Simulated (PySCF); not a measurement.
# Solver options tried on MgCd

The same problem is solved with other solver options, one edit a run.

Program: PySCF 2.14.0. Level of theory: each script names its method and basis. These are calculated values, not measurements.

3 further runs of the same task are left out: 1 for a known fault of the program, 2 that didn't finish.

## (1) The starting structure

MgCd: 2 atoms, charge 0, spin multiplicity 1.

No contacts short enough for the rule that draws bonds.

## (2) Base script

Input file input.py:

```python
from pyscf import gto, scf, mcscf

mol = gto.M(
    atom='Mg 0 0 0; Cd 0 0 2.893',
    basis='def2-svp',
    ecp={'Cd': 'def2-svp'},
    charge=0,
    spin=0,
    verbose=4,
)
mf = scf.RHF(mol)
mf.kernel()
mc = mcscf.CASSCF(mf, 5, 6)
mc.kernel()
mc.analyze()
mf.dip_moment()
print('orbital energies (hartree):', mf.mo_energy[..., max(0, mol.nelec[1]-3):mol.nelec[0]+3].round(4))
```

Run with:

```
$ OMP_NUM_THREADS=1 python input.py
```

The log of this run is left out.

Base result: E(SCF) = -366.362217 Eh, 10 cycles, E(CAS) − E(SCF) = -0.02167 Eh, μ = 0.34 D (of the SCF density).

The bond length is a typed value, not an optimised one.

## (3) Level shift 0.1 hartree

Edit 1 changes level shift: none → 0.1 hartree.

input.py: that of step 2 with these lines changed.

```diff
@@ -11,2 +11,3 @@
 mf = scf.RHF(mol)
+mf.level_shift = 0.1
 mf.kernel()
```

Run with:

```
$ OMP_NUM_THREADS=1 python input.py
```

Log:

```text
PySCF version 2.14.0

[INPUT] verbose = 4
[INPUT] num. atoms = 2
[INPUT] num. electrons = 32
[INPUT] charge = 0
[INPUT] spin (= nelec alpha-beta = 2S) = 0
[INPUT] symmetry False subgroup None
[INPUT] Mole.unit = angstrom
[INPUT] Symbol           X                Y                Z      unit          X                Y                Z       unit  Magmom
[INPUT]  1 Mg     0.000000000000   0.000000000000   0.000000000000 AA    0.000000000000   0.000000000000   0.000000000000 Bohr   0.0
[INPUT]  2 Cd     0.000000000000   0.000000000000   2.893000000000 AA    0.000000000000   0.000000000000   5.466977678367 Bohr   0.0

nuclear repulsion = 43.8999414520567
number of shells = 19
number of NR pGTOs = 93
number of NR cGTOs = 49
basis = def2-svp
ecp = {'Cd': 'def2-svp'}

******** <class 'pyscf.scf.hf.RHF'> ********
method = RHF
initial guess = minao
damping factor = 0
level_shift factor = 0.1
DIIS = <class 'pyscf.scf.diis.CDIIS'>
diis_start_cycle = 1
diis_space = 8
diis_damp = 0
SCF conv_tol = 1e-09
SCF conv_tol_grad = None
SCF max_cycles = 50
direct_scf = True
direct_scf_tol = 1e-13
Set gradient conv threshold to 3.16228e-05
Initial guess from minao.
init E= -351.8515766493
  HOMO = -0.495513485881453  LUMO = -0.30113242139746  gap/eV = 5.28938
cycle= 1 E= -365.919503069608  delta_E= -14.1  |g|= 1.39  |ddm|= 3.13
  HOMO = -0.101573489104027  LUMO = 0.131267570109173  gap/eV = 6.33593
cycle= 2 E= -366.282874970369  delta_E= -0.363  |g|= 0.67  |ddm|= 3.06
  HOMO = -0.197887230702314  LUMO = 0.135369210362376  gap/eV = 9.06837
cycle= 3 E= -366.360507931646  delta_E= -0.0776  |g|= 0.0465  |ddm|= 0.563
  HOMO = -0.210408817073017  LUMO = 0.129009049025075  gap/eV = 9.23603
cycle= 4 E= -366.361921625581  delta_E= -0.00141  |g|= 0.0144  |ddm|= 0.16
  HOMO = -0.211850925490161  LUMO = 0.126848360686681  gap/eV = 9.21648
cycle= 5 E= -366.362171801004  delta_E= -0.00025  |g|= 0.00477  |ddm|= 0.0877
  HOMO = -0.211884562928418  LUMO = 0.126674334812413  gap/eV = 9.21266
cycle= 6 E= -366.36220567592  delta_E= -3.39e-05  |g|= 0.00202  |ddm|= 0.03
  HOMO = -0.211908104055802  LUMO = 0.126482245395455  gap/eV = 9.20807
cycle= 7 E= -366.362214710526  delta_E= -9.03e-06  |g|= 0.00083  |ddm|= 0.0166
  HOMO = -0.211878955124092  LUMO = 0.126464787402616  gap/eV = 9.20680
cycle= 8 E= -366.362216582456  delta_E= -1.87e-06  |g|= 0.000315  |ddm|= 0.00861
  HOMO = -0.211849259509442  LUMO = 0.12647891510358  gap/eV = 9.20638
cycle= 9 E= -366.36221683344  delta_E= -2.51e-07  |g|= 0.000114  |ddm|= 0.00332
  HOMO = -0.211852987024187  LUMO = 0.126467578991587  gap/eV = 9.20617
cycle= 10 E= -366.362216862053  delta_E= -2.86e-08  |g|= 3.72e-05  |ddm|= 0.00118
  HOMO = -0.21185387696498  LUMO = 0.126466584803676  gap/eV = 9.20617
cycle= 11 E= -366.36221686473  delta_E= -2.68e-09  |g|= 1.09e-05  |ddm|= 0.000372
  HOMO = -0.211854343448891  LUMO = 0.126466248805184  gap/eV = 9.20617
cycle= 12 E= -366.362216864961  delta_E= -2.31e-10  |g|= 3.29e-06  |ddm|= 0.00011
  HOMO = -0.211854301287808  LUMO = 0.0264664600627913  gap/eV = 6.48504
Extra cycle  E= -366.362216864982  delta_E= -2.11e-11  |g|= 1.87e-06  |ddm|= 2.72e-05
converged SCF energy = -366.362216864982

******** <class 'pyscf.mcscf.mc1step.CASSCF'> ********
CAS (3e+3e, 5o), ncore = 13, nvir = 31
max_cycle_macro = 50
max_cycle_micro = 4
conv_tol = 1e-07
conv_tol_grad = None
orbital rotation max_stepsize = 0.02
orbital rotation threshold for CI restart = 0.01
augmented hessian ah_max_cycle = 30
augmented hessian ah_conv_tol = 1e-12
augmented hessian ah_linear dependence = 1e-14
augmented hessian ah_level shift = 1e-08
augmented hessian ah_start_tol = 2.5
augmented hessian ah_start_cycle = 3
augmented hessian ah_grad_trust_region = 3
kf_trust_region = 3
kf_interval = 4
ci_response_space = 4
ci_grad_trust_region = 3
with_dep4 0
natorb = False
canonicalization = True
sorting_mo_energy = False
ao2mo_level = 2
internal_rotation = False
******** <class 'pyscf.fci.direct_spin1.FCISolver'> ********
max. cycles = 50
conv_tol = 1e-08
davidson only = False
linear dependence = 1e-12
level shift = 0.001
max iter space = 12
nroots = 1
pspace_size = 400
spin = None
CASCI E = -366.368804820406  S^2 = 0.0000000
Set conv_tol_grad to 0.000316228
macro iter   1 ( 21 JK    4 micro), CASSCF E = -366.378338803335  dE = -9.53398293e-03  S^2 = 0.0000000
               |grad[o]|=0.00944  |grad[c]|=0.0159  |ddm|=0.071  |maxRot[o]|=0.271
macro iter   2 ( 20 JK    4 micro), CASSCF E = -366.383825975484  dE = -5.48717215e-03  S^2 = 0.0000000
               |grad[o]|=0.012  |grad[c]|=0.00722  |ddm|=0.0312  |maxRot[o]|=0.294
macro iter   3 ( 14 JK    4 micro), CASSCF E = -366.383890882985  dE = -6.49075011e-05  S^2 = 0.0000000
               |grad[o]|=0.00181  |grad[c]|=0.0165  |ddm|=0.00126  |maxRot[o]|=0.0931
macro iter   4 (  4 JK    1 micro), CASSCF E = -366.383891420904  dE = -5.37919334e-07  S^2 = 0.0000000
               |grad[o]|=0.000764  |grad[c]|=0.00127  |ddm|=2.93e-05  |maxRot[o]|=0.0301
macro iter   5 (  3 JK    1 micro), CASSCF E = -366.383891421849  dE = -9.44282874e-10  S^2 = 0.0000000
               |grad[o]|=6.14e-05  |grad[c]|=4.56e-06  |ddm|=7.84e-06  |maxRot[o]|=0.000356
1-step CASSCF converged in   5 macro ( 62 JK  14 micro) steps
CASSCF canonicalization
Density matrix diagonal elements [1.99999861 1.96788676 1.90406398 0.06402533 0.06402533]
CASSCF energy = -366.383891421849
CASCI E = -366.383891421849  E(CI) = -6.77702912054139  S^2 = 0.0000000
Natural occ [1.99999861 1.99997818 1.87197255 0.06402533 0.06402533]
Natural orbital (expansion on meta-Lowdin AOs) in CAS space
               #1        #2        #3        #4        #5
0 Mg 1s          0.00000   0.00005  -0.00015   0.00000   0.00000
0 Mg 2s          0.00000  -0.00707  -0.00201   0.00000   0.00000
0 Mg 3s          0.00000   0.10804   0.98459  -0.00000  -0.00000
0 Mg 4s          0.00000  -0.05589   0.05297  -0.00000  -0.00000
0 Mg 2px         0.00000  -0.00000  -0.00000   0.00080   0.00075
0 Mg 2py        -0.00000   0.00000   0.00000  -0.00075   0.00080
0 Mg 2pz         0.00000  -0.00220   0.00138   0.00000   0.00000
0 Mg 3px        -0.00000   0.00000   0.00000   0.71143   0.65955
0 Mg 3py         0.00000  -0.00000  -0.00000  -0.65955   0.71143
0 Mg 3pz         0.00000   0.08672   0.03077   0.00000   0.00000
0 Mg 4px        -0.00000   0.00000  -0.00000  -0.11784  -0.10925
0 Mg 4py         0.00000  -0.00000  -0.00000   0.10925  -0.11784
0 Mg 4pz         0.00000  -0.02570   0.00137  -0.00000  -0.00000
0 Mg 3dxy        0.00073  -0.00000  -0.00000   0.00000  -0.00000
0 Mg 3dyz        0.00000  -0.00000  -0.00000   0.04316  -0.04655
0 Mg 3dz^2       0.00000   0.01656   0.01502  -0.00000   0.00000
0 Mg 3dxz       -0.00000   0.00000   0.00000  -0.04655  -0.04316
0 Mg 3dx2-y2    -0.00466   0.00000   0.00000   0.00000   0.00000
1 Cd 4s         -0.00000  -0.02381   0.00278   0.00000   0.00000
1 Cd 5s         -0.00000  -0.98282   0.11166   0.00000  -0.00000
1 Cd 6s          0.00000  -0.03454   0.07733   0.00000   0.00000
1 Cd 7s         -0.00000   0.03720   0.02891   0.00000   0.00000
1 Cd 8s         -0.00000   0.05474   0.00490  -0.00000  -0.00000
1 Cd 4px         0.00000  -0.00127  -0.03097  -0.00000  -0.00000
1 Cd 4py        -0.00000  -0.00000  -0.00000  -0.00153  -0.00142
1 Cd 4pz        -0.00000  -0.00000  -0.00000  -0.00142   0.00153
1 Cd 5px        -0.00000  -0.02211  -0.03141  -0.00000  -0.00000
1 Cd 5py         0.00000  -0.00000   0.00000   0.00055   0.00051
1 Cd 5pz         0.00000  -0.00000   0.00000   0.00051  -0.00055
1 Cd 6px         0.00000  -0.00524  -0.03532  -0.00000  -0.00000
1 Cd 6py         0.00000  -0.00000   0.00000   0.10257   0.09509
1 Cd 6pz         0.00000  -0.00000   0.00000   0.09509  -0.10257
1 Cd 4dxy       -0.00000   0.00000   0.00000  -0.05779   0.06234
1 Cd 4dyz       -0.00000  -0.06324  -0.05695  -0.00000  -0.00000
1 Cd 4dz^2       0.00000  -0.00000  -0.00000   0.06234   0.05779
1 Cd 4dxz        0.11864  -0.00000  -0.00000   0.00000  -0.00000
1 Cd 4dx2-y2     0.99051  -0.00000   0.00000   0.00000  -0.00000
1 Cd 5dxy       -0.00000   0.00000   0.00000   0.03202  -0.03454
1 Cd 5dyz        0.00000   0.01034   0.02915  -0.00000  -0.00000
1 Cd 5dz^2       0.00000  -0.00000  -0.00000  -0.03454  -0.03202
1 Cd 5dxz        0.06556  -0.00000  -0.00000   0.00000   0.00000
1 Cd 5dx2-y2     0.02202  -0.00000   0.00000   0.00000  -0.00000
1 Cd 4f-3        0.00000  -0.00000  -0.00000  -0.00002   0.00001
1 Cd 4f-2       -0.00050   0.00000   0.00000   0.00000  -0.00000
1 Cd 4f-1        0.00000  -0.00000  -0.00000  -0.00166   0.00179
1 Cd 4f+0       -0.00000  -0.00073  -0.00059  -0.00000   0.00000
1 Cd 4f+1       -0.00000   0.00000   0.00000   0.00179   0.00166
1 Cd 4f+2        0.00006  -0.00000   0.00000   0.00000   0.00000
1 Cd 4f+3        0.00000  -0.00000  -0.00000  -0.00001  -0.00002
<mo_coeff-mcscf|mo_coeff-hf>  1      1        0.99999998
<mo_coeff-mcscf|mo_coeff-hf>  2      2        0.99999832
<mo_coeff-mcscf|mo_coeff-hf>  3      3        0.99997278
<mo_coeff-mcscf|mo_coeff-hf>  4      4        0.99999807
<mo_coeff-mcscf|mo_coeff-hf>  5      5        0.97691884
<mo_coeff-mcscf|mo_coeff-hf>  6      6        0.97691884
<mo_coeff-mcscf|mo_coeff-hf>  7      7        0.99999547
<mo_coeff-mcscf|mo_coeff-hf>  8      8        0.78656585
<mo_coeff-mcscf|mo_coeff-hf>  8      9        0.61750625
<mo_coeff-mcscf|mo_coeff-hf>  9      8       -0.61750625
<mo_coeff-mcscf|mo_coeff-hf>  9      9        0.78656585
<mo_coeff-mcscf|mo_coeff-hf>  10     10       0.99902188
<mo_coeff-mcscf|mo_coeff-hf>  11     11       0.91313602
<mo_coeff-mcscf|mo_coeff-hf>  11     12      -0.40765364
<mo_coeff-mcscf|mo_coeff-hf>  12     11       0.40765364
<mo_coeff-mcscf|mo_coeff-hf>  12     12       0.91313602
<mo_coeff-mcscf|mo_coeff-hf>  13     13       0.99603100
<mo_coeff-mcscf|mo_coeff-hf>  14     14       0.99603100
<mo_coeff-mcscf|mo_coeff-hf>  15     15       0.99957506
<mo_coeff-mcscf|mo_coeff-hf>  16     16       0.99880486
<mo_coeff-mcscf|mo_coeff-hf>  17     17       0.73036004
<mo_coeff-mcscf|mo_coeff-hf>  17     20       0.54730700
<mo_coeff-mcscf|mo_coeff-hf>  18     18       0.73036004
<mo_coeff-mcscf|mo_coeff-hf>  18     21       0.54730700
<mo_coeff-mcscf|mo_coeff-hf>  19     19       0.99973727
<mo_coeff-mcscf|mo_coeff-hf>  20     17      -0.63045042
<mo_coeff-mcscf|mo_coeff-hf>  20     20       0.74800981
<mo_coeff-mcscf|mo_coeff-hf>  21     18      -0.63045042
<mo_coeff-mcscf|mo_coeff-hf>  21     21       0.74800981
<mo_coeff-mcscf|mo_coeff-hf>  22     22       0.99988703
<mo_coeff-mcscf|mo_coeff-hf>  23     23       0.99946645
<mo_coeff-mcscf|mo_coeff-hf>  24     24       0.99989550
<mo_coeff-mcscf|mo_coeff-hf>  25     26       0.99076800
<mo_coeff-mcscf|mo_coeff-hf>  26     25       0.99076800
<mo_coeff-mcscf|mo_coeff-hf>  27     27       0.97028737
<mo_coeff-mcscf|mo_coeff-hf>  28     28       0.97028737
<mo_coeff-mcscf|mo_coeff-hf>  29     29       0.99975953
<mo_coeff-mcscf|mo_coeff-hf>  30     30       0.93565326
<mo_coeff-mcscf|mo_coeff-hf>  31     31       0.93565326
<mo_coeff-mcscf|mo_coeff-hf>  32     32       0.99996718
<mo_coeff-mcscf|mo_coeff-hf>  33     33       0.80954889
<mo_coeff-mcscf|mo_coeff-hf>  33     34       0.58297726
<mo_coeff-mcscf|mo_coeff-hf>  34     33      -0.58297726
<mo_coeff-mcscf|mo_coeff-hf>  34     34       0.80954889
<mo_coeff-mcscf|mo_coeff-hf>  35     35       0.99996682
<mo_coeff-mcscf|mo_coeff-hf>  36     37       0.97559857
<mo_coeff-mcscf|mo_coeff-hf>  37     36       0.97559857
<mo_coeff-mcscf|mo_coeff-hf>  38     38      -0.55980342
<mo_coeff-mcscf|mo_coeff-hf>  38     39       0.82858949
<mo_coeff-mcscf|mo_coeff-hf>  39     38       0.82858949
<mo_coeff-mcscf|mo_coeff-hf>  39     39       0.55980342
<mo_coeff-mcscf|mo_coeff-hf>  40     40       0.99999121
<mo_coeff-mcscf|mo_coeff-hf>  41     41       0.99999991
<mo_coeff-mcscf|mo_coeff-hf>  42     45       0.94421618
<mo_coeff-mcscf|mo_coeff-hf>  43     44       0.94421618
<mo_coeff-mcscf|mo_coeff-hf>  44     43       0.97215705
<mo_coeff-mcscf|mo_coeff-hf>  45     42       0.97215705
<mo_coeff-mcscf|mo_coeff-hf>  46     46       0.96003041
<mo_coeff-mcscf|mo_coeff-hf>  47     47       0.96003041
<mo_coeff-mcscf|mo_coeff-hf>  48     48       0.99999999
<mo_coeff-mcscf|mo_coeff-hf>  49     49       1.00000000
** Largest CI components **
  [alpha occ-orbitals] [beta occ-orbitals]            CI coefficient
  [0 1 2]              [0 1 2]                        -0.967458859060
  [0 1 3]              [0 1 3]                         0.134577470908
  [0 1 4]              [0 1 4]                         0.134577470908
 ** Mulliken pop on meta-lowdin orthogonal AOs  **
 ** Mulliken pop  **
pop of  0 Mg 1s           2.00000
pop of  0 Mg 2s           1.99999
pop of  0 Mg 3s           1.84873
pop of  0 Mg 4s           0.01985
pop of  0 Mg 2px          2.00000
pop of  0 Mg 2py          2.00000
pop of  0 Mg 2pz          1.99998
pop of  0 Mg 3px          0.06953
pop of  0 Mg 3py          0.06953
pop of  0 Mg 3pz          0.03000
pop of  0 Mg 4px          0.00192
pop of  0 Mg 4py          0.00192
pop of  0 Mg 4pz          0.02096
pop of  0 Mg 3dxy         0.00000
pop of  0 Mg 3dyz         0.02736
pop of  0 Mg 3dz^2        0.00794
pop of  0 Mg 3dxz         0.02736
pop of  0 Mg 3dx2-y2      0.00235
pop of  1 Cd 4s           1.81801
pop of  1 Cd 5s           1.95859
pop of  1 Cd 6s           0.01755
pop of  1 Cd 7s           0.06488
pop of  1 Cd 8s           0.12350
pop of  1 Cd 4px          1.98972
pop of  1 Cd 4py          1.78704
pop of  1 Cd 4pz          1.78704
pop of  1 Cd 5px          0.00708
pop of  1 Cd 5py          0.17271
pop of  1 Cd 5pz          0.17271
pop of  1 Cd 6px          0.00434
pop of  1 Cd 6py          0.04089
pop of  1 Cd 6pz          0.04089
pop of  1 Cd 4dxy         1.52339
pop of  1 Cd 4dyz         1.52750
pop of  1 Cd 4dz^2        1.52339
pop of  1 Cd 4dxz         1.53039
pop of  1 Cd 4dx2-y2      1.99901
pop of  1 Cd 5dxy         0.44119
pop of  1 Cd 5dyz         0.43334
pop of  1 Cd 5dz^2        0.44119
pop of  1 Cd 5dxz         0.46725
pop of  1 Cd 5dx2-y2      0.00099
pop of  1 Cd 4f-3         0.00000
pop of  1 Cd 4f-2         0.00000
pop of  1 Cd 4f-1         0.00000
pop of  1 Cd 4f+0         0.00000
pop of  1 Cd 4f+1         0.00000
pop of  1 Cd 4f+2         0.00000
pop of  1 Cd 4f+3         0.00000
 ** Mulliken atomic charges  **
charge of    0Mg =     -0.12744
charge of    1Cd =      0.12744
Mulliken spin population analysis on meta-Lowdin AOs:
 ** Mulliken pop on meta-lowdin orthogonal AOs  **
 ** Mulliken pop  **
pop of  0 Mg 1s           0.00000
pop of  0 Mg 2s           0.00000
pop of  0 Mg 3s           0.00000
pop of  0 Mg 4s          -0.00000
pop of  0 Mg 2px         -0.00000
pop of  0 Mg 2py         -0.00000
pop of  0 Mg 2pz         -0.00000
pop of  0 Mg 3px          0.00000
pop of  0 Mg 3py          0.00000
pop of  0 Mg 3pz          0.00000
pop of  0 Mg 4px          0.00000
pop of  0 Mg 4py          0.00000
pop of  0 Mg 4pz          0.00000
pop of  0 Mg 3dxy         0.00000
pop of  0 Mg 3dyz         0.00000
pop of  0 Mg 3dz^2       -0.00000
pop of  0 Mg 3dxz         0.00000
pop of  0 Mg 3dx2-y2     -0.00000
pop of  1 Cd 4s           0.00000
pop of  1 Cd 5s          -0.00000
pop of  1 Cd 6s           0.00000
pop of  1 Cd 7s           0.00000
pop of  1 Cd 8s           0.00000
pop of  1 Cd 4px          0.00000
pop of  1 Cd 4py         -0.00000
pop of  1 Cd 4pz         -0.00000
pop of  1 Cd 5px         -0.00000
pop of  1 Cd 5py         -0.00000
pop of  1 Cd 5pz          0.00000
pop of  1 Cd 6px         -0.00000
pop of  1 Cd 6py          0.00000
pop of  1 Cd 6pz          0.00000
pop of  1 Cd 4dxy         0.00000
pop of  1 Cd 4dyz        -0.00000
pop of  1 Cd 4dz^2        0.00000
pop of  1 Cd 4dxz         0.00000
pop of  1 Cd 4dx2-y2      0.00000
pop of  1 Cd 5dxy         0.00000
pop of  1 Cd 5dyz        -0.00000
pop of  1 Cd 5dz^2        0.00000
pop of  1 Cd 5dxz        -0.00000
pop of  1 Cd 5dx2-y2     -0.00000
pop of  1 Cd 4f-3         0.00000
pop of  1 Cd 4f-2         0.00000
pop of  1 Cd 4f-1         0.00000
pop of  1 Cd 4f+0        -0.00000
pop of  1 Cd 4f+1         0.00000
pop of  1 Cd 4f+2        -0.00000
pop of  1 Cd 4f+3         0.00000
 ** Mulliken atomic charges  **
charge of    0Mg =     12.00000
charge of    1Cd =     20.00000
spop of 0 Mg 1s         0.00000
spop of 0 Mg 2s         0.00000
spop of 0 Mg 3s         0.00000
spop of 0 Mg 4s        -0.00000
spop of 0 Mg 2px       -0.00000
spop of 0 Mg 2py       -0.00000
spop of 0 Mg 2pz       -0.00000
spop of 0 Mg 3px        0.00000
spop of 0 Mg 3py        0.00000
spop of 0 Mg 3pz        0.00000
spop of 0 Mg 4px        0.00000
spop of 0 Mg 4py        0.00000
spop of 0 Mg 4pz        0.00000
spop of 0 Mg 3dxy       0.00000
spop of 0 Mg 3dyz       0.00000
spop of 0 Mg 3dz^2     -0.00000
spop of 0 Mg 3dxz       0.00000
spop of 0 Mg 3dx2-y2   -0.00000
spop of 1 Cd 4s         0.00000
spop of 1 Cd 5s        -0.00000
spop of 1 Cd 6s         0.00000
spop of 1 Cd 7s         0.00000
spop of 1 Cd 8s         0.00000
spop of 1 Cd 4px        0.00000
spop of 1 Cd 4py       -0.00000
spop of 1 Cd 4pz       -0.00000
spop of 1 Cd 5px       -0.00000
spop of 1 Cd 5py       -0.00000
spop of 1 Cd 5pz        0.00000
spop of 1 Cd 6px       -0.00000
spop of 1 Cd 6py        0.00000
spop of 1 Cd 6pz        0.00000
spop of 1 Cd 4dxy       0.00000
spop of 1 Cd 4dyz      -0.00000
spop of 1 Cd 4dz^2      0.00000
spop of 1 Cd 4dxz       0.00000
spop of 1 Cd 4dx2-y2    0.00000
spop of 1 Cd 5dxy       0.00000
spop of 1 Cd 5dyz      -0.00000
spop of 1 Cd 5dz^2      0.00000
spop of 1 Cd 5dxz      -0.00000
spop of 1 Cd 5dx2-y2   -0.00000
spop of 1 Cd 4f-3       0.00000
spop of 1 Cd 4f-2       0.00000
spop of 1 Cd 4f-1       0.00000
spop of 1 Cd 4f+0      -0.00000
spop of 1 Cd 4f+1       0.00000
spop of 1 Cd 4f+2      -0.00000
spop of 1 Cd 4f+3       0.00000
Mulliken atomic spins:
spin of  0Mg =      0.00000
spin of  1Cd =      0.00000
Dipole moment(X, Y, Z, Debye): -0.00000,  0.00000,  0.33589
orbital energies (hartree): [-0.7321 -0.3406 -0.2119  0.0265  0.0265  0.0321]
```

Wall time 2.8 s (1 thread of Arm Neoverse V1, shared host).

This run: E(SCF) = -366.362217 Eh (no change), 12 cycles, E(CAS) − E(SCF) = -0.02167 Eh, μ = 0.34 D (of the SCF density).

Natural occupations of the active orbitals: 2.00, 2.00, 1.87, 0.06, 0.06. 

(Continued in part 2 of 4.)
